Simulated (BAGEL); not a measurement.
**B2PH3SO (SMILES B1OBSP1): HF/STO-3G (density fitting with qzvpp-jkfit)**

Aim: the vertical singlet–triplet gap of B2PH3SO at HF/STO-3G (density fitting with qzvpp-jkfit), from 2 runs. 

The results are computed with BAGEL 1.2.2.

**1. The system as given**

B2PH3SO has 8 atoms, charge 0, and is taken as a singlet. SMILES: `B1OBSP1`. The shape is that of a PBE0-D4/def2-TZVP optimisation. This is one conformer, not always the lowest.

Bond lengths: B1–O2 1.361 Å, O2–B3 1.380 Å, B3–S4 1.796 Å, B1–P5 1.928 Å, S4–P5 2.136 Å, B1–H6 1.194 Å, B3–H7 1.190 Å, P5–H8 1.424 Å. Some angles: B1–O2–B3 119.1°, O2–B1–P5 115.1°, O2–B3–S4 118.4°, B3–S4–P5 94.8°, B1–P5–S4 91.8°, O2–B1–H6 120.3°, P5–B1–H6 124.6°, O2–B3–H7 120.4°, S4–B3–H7 121.2°, B1–P5–H8 92.2°.

**2. A single-point energy at HF/STO-3G (density fitting with qzvpp-jkfit)**

Input file input.json:

```json
{ "bagel": [

{
  "title": "molecule",
  "basis": "sto-3g",
  "df_basis": "qzvpp-jkfit",
  "angstrom": "true",
  "geometry": [
    { "atom": "B", "xyz": [   -0.543500,    0.925000,    0.366900 ] },
    { "atom": "O", "xyz": [    0.785500,    0.716800,    0.574000 ] },
    { "atom": "B", "xyz": [    1.403800,   -0.345600,   -0.052500 ] },
    { "atom": "S", "xyz": [    0.410500,   -1.417600,   -1.096800 ] },
    { "atom": "P", "xyz": [   -1.355800,   -0.225200,   -0.950400 ] },
    { "atom": "H", "xyz": [   -1.118600,    1.785400,    0.962000 ] },
    { "atom": "H", "xyz": [    2.569500,   -0.536500,    0.094500 ] },
    { "atom": "H", "xyz": [   -2.059300,   -0.959600,    0.046400 ] }
  ]
},
{
  "title": "hf"
},
{
  "title": "print",
  "file": "orbitals.molden",
  "orbitals": "true"
}

]}
```

The run is started by

```bash
$ BAGEL_NUM_THREADS=1 BAGEL input.json > input.out
```

What it wrote:

```text
* using 1 threads per process

  ===============================================================
  ===============================================================

  *** Geometry ***

  { "atom" : "B", "xyz" : [     -1.027066,      1.747997,      0.693341 ] },
  { "atom" : "O", "xyz" : [      1.484380,      1.354556,      1.084703 ] },
  { "atom" : "B", "xyz" : [      2.652798,     -0.653089,     -0.099211 ] },
  { "atom" : "S", "xyz" : [      0.775733,     -2.678876,     -2.072652 ] },
  { "atom" : "P", "xyz" : [     -2.562091,     -0.425566,     -1.795996 ] },
  { "atom" : "H", "xyz" : [     -2.113848,      3.373917,      1.817917 ] },
  { "atom" : "H", "xyz" : [      4.855651,     -1.013838,      0.178579 ] },
  { "atom" : "H", "xyz" : [     -3.891513,     -1.813381,      0.087683 ] },

  Number of auxiliary basis functions:      537

  Since a DF basis is specified, we compute 2- and 3-index integrals:
    o Being stored without compression. Storage requirement is 0.006 GB

  Number of basis functions:       36
  Number of electrons      :       52

    * METHOD: MOLECULE                             0.21

  *** RHF ***

  === Nuclear Repulsion ===
   247.7696451636

      * DIIS with orbital gradients will be used.

  === RHF iteration (sto-3g) ===
      0       -854.51031417          0.01352536           0.04
      1       -854.58758825          0.00475622           0.03
      2       -854.59592942          0.00099659           0.04
      3       -854.59653659          0.00019145           0.04
      4       -854.59656032          0.00005201           0.04
      5       -854.59656362          0.00001613           0.04
      6       -854.59656396          0.00000371           0.04
      7       -854.59656398          0.00000104           0.04
      8       -854.59656398          0.00000030           0.04
      9       -854.59656398          0.00000010           0.04
     10       -854.59656398          0.00000004           0.04
     11       -854.59656398          0.00000001           0.04
     12       -854.59656398          0.00000000           0.04
    * SCF iteration converged.

    * Permanent dipole moment:
           (    0.317238,    -0.050776,    -0.160728) a.u.

    * METHOD: HF                                   0.57

    * METHOD: PRINT                                0.00

  ===============================================================
```

Wall time 0.97 s (1 thread of Arm Neoverse V2, shared host).

**3. The triplet**

input.json: that of step 2 with these lines changed.

```diff
@@ -6,3 +6,3 @@
   "df_basis": "qzvpp-jkfit",
-  "angstrom": "true",
+  "angstrom": true,
   "geometry": [
@@ -19,3 +19,4 @@
 {
-  "title": "hf"
+  "title": "uhf",
+  "nopen": 2
 },
@@ -24,3 +25,3 @@
   "file": "orbitals.molden",
-  "orbitals": "true"
+  "orbitals": true
 }
```

The run is started by

```bash
$ BAGEL_NUM_THREADS=1 BAGEL input.json > input.out
```

What it wrote:

```text
* using 1 threads per process

  ===============================================================
  ===============================================================

  *** Geometry ***

  { "atom" : "B", "xyz" : [     -1.027066,      1.747997,      0.693341 ] },
  { "atom" : "O", "xyz" : [      1.484380,      1.354556,      1.084703 ] },
  { "atom" : "B", "xyz" : [      2.652798,     -0.653089,     -0.099211 ] },
  { "atom" : "S", "xyz" : [      0.775733,     -2.678876,     -2.072652 ] },
  { "atom" : "P", "xyz" : [     -2.562091,     -0.425566,     -1.795996 ] },
  { "atom" : "H", "xyz" : [     -2.113848,      3.373917,      1.817917 ] },
  { "atom" : "H", "xyz" : [      4.855651,     -1.013838,      0.178579 ] },
  { "atom" : "H", "xyz" : [     -3.891513,     -1.813381,      0.087683 ] },

  Number of auxiliary basis functions:      537

  Since a DF basis is specified, we compute 2- and 3-index integrals:
    o Being stored without compression. Storage requirement is 0.006 GB

  Number of basis functions:       36
  Number of electrons      :       52

    * METHOD: MOLECULE                             0.22

  *** Open-shell HF ***

  === Nuclear Repulsion ===
   247.7696451636

      * DIIS with orbital gradients will be used.

  === UHF iteration (sto-3g) ===
      0       -854.28657481          0.02763153           0.07
      1       -854.37601993          0.01302773           0.07
      2       -854.39521865          0.00650735           0.07
      3       -854.40087713          0.00170140           0.07
      4       -854.40414394          0.00103318           0.07
      5       -854.40590373          0.00081143           0.07
      6       -854.40672807          0.00056209           0.07
      7       -854.40731923          0.00034377           0.07
      8       -854.40758414          0.00021636           0.07
      9       -854.40764596          0.00017887           0.07
     10       -854.40769890          0.00019354           0.07
     11       -854.40781553          0.00013169           0.07
     12       -854.40787601          0.00009970           0.07
     13       -854.40792503          0.00006224           0.07
     14       -854.40793641          0.00004580           0.07
     15       -854.40795153          0.00002649           0.07
     16       -854.40795670          0.00002107           0.07
     17       -854.40795886          0.00001542           0.07
     18       -854.40796048          0.00001155           0.07
     19       -854.40796113          0.00000506           0.07
     20       -854.40796119          0.00000314           0.07
     21       -854.40796123          0.00000209           0.07
     22       -854.40796125          0.00000135           0.07
     23       -854.40796126          0.00000094           0.07
     24       -854.40796126          0.00000055           0.07
     25       -854.40796127          0.00000029           0.07
     26       -854.40796127          0.00000013           0.07
     27       -854.40796127          0.00000007           0.07
     28       -854.40796127          0.00000003           0.07
     29       -854.40796127          0.00000001           0.07
     30       -854.40796127          0.00000001           0.07
    * SCF iteration converged.

    * S^2 (UHF) is 2.0570

    * Permanent dipole moment:
           (    1.262302,     0.817796,     1.147807) a.u.

    * METHOD: UHF                                  2.36

    * METHOD: PRINT                                0.00

  ===============================================================
```

Wall time 2.7 s (1 thread of Arm Neoverse V2, shared host).

**4. Results**

Level: HF/STO-3G (density fitting with qzvpp-jkfit).

| quantity | value |
| --- | --- |
| singlet: total energy | -854.59656 Eh |
| singlet: dipole moment | 0.91 D |
| singlet: HOMO energy | -7.08 eV |
| singlet: LUMO energy | 6.36 eV |
| singlet: HOMO–LUMO gap | 13.44 eV |
| triplet: total energy | -854.40796 Eh |
| triplet: dipole moment | 4.81 D |
| triplet: ⟨S²⟩ | 2.057 |
| vertical energy of the triplet above the singlet | 5.132 eV |

What this shows: At this shape the triplet lies 5.13 eV (118 kcal/mol) above the singlet. In a minimal basis such a difference can be off by several eV, whatever the method.
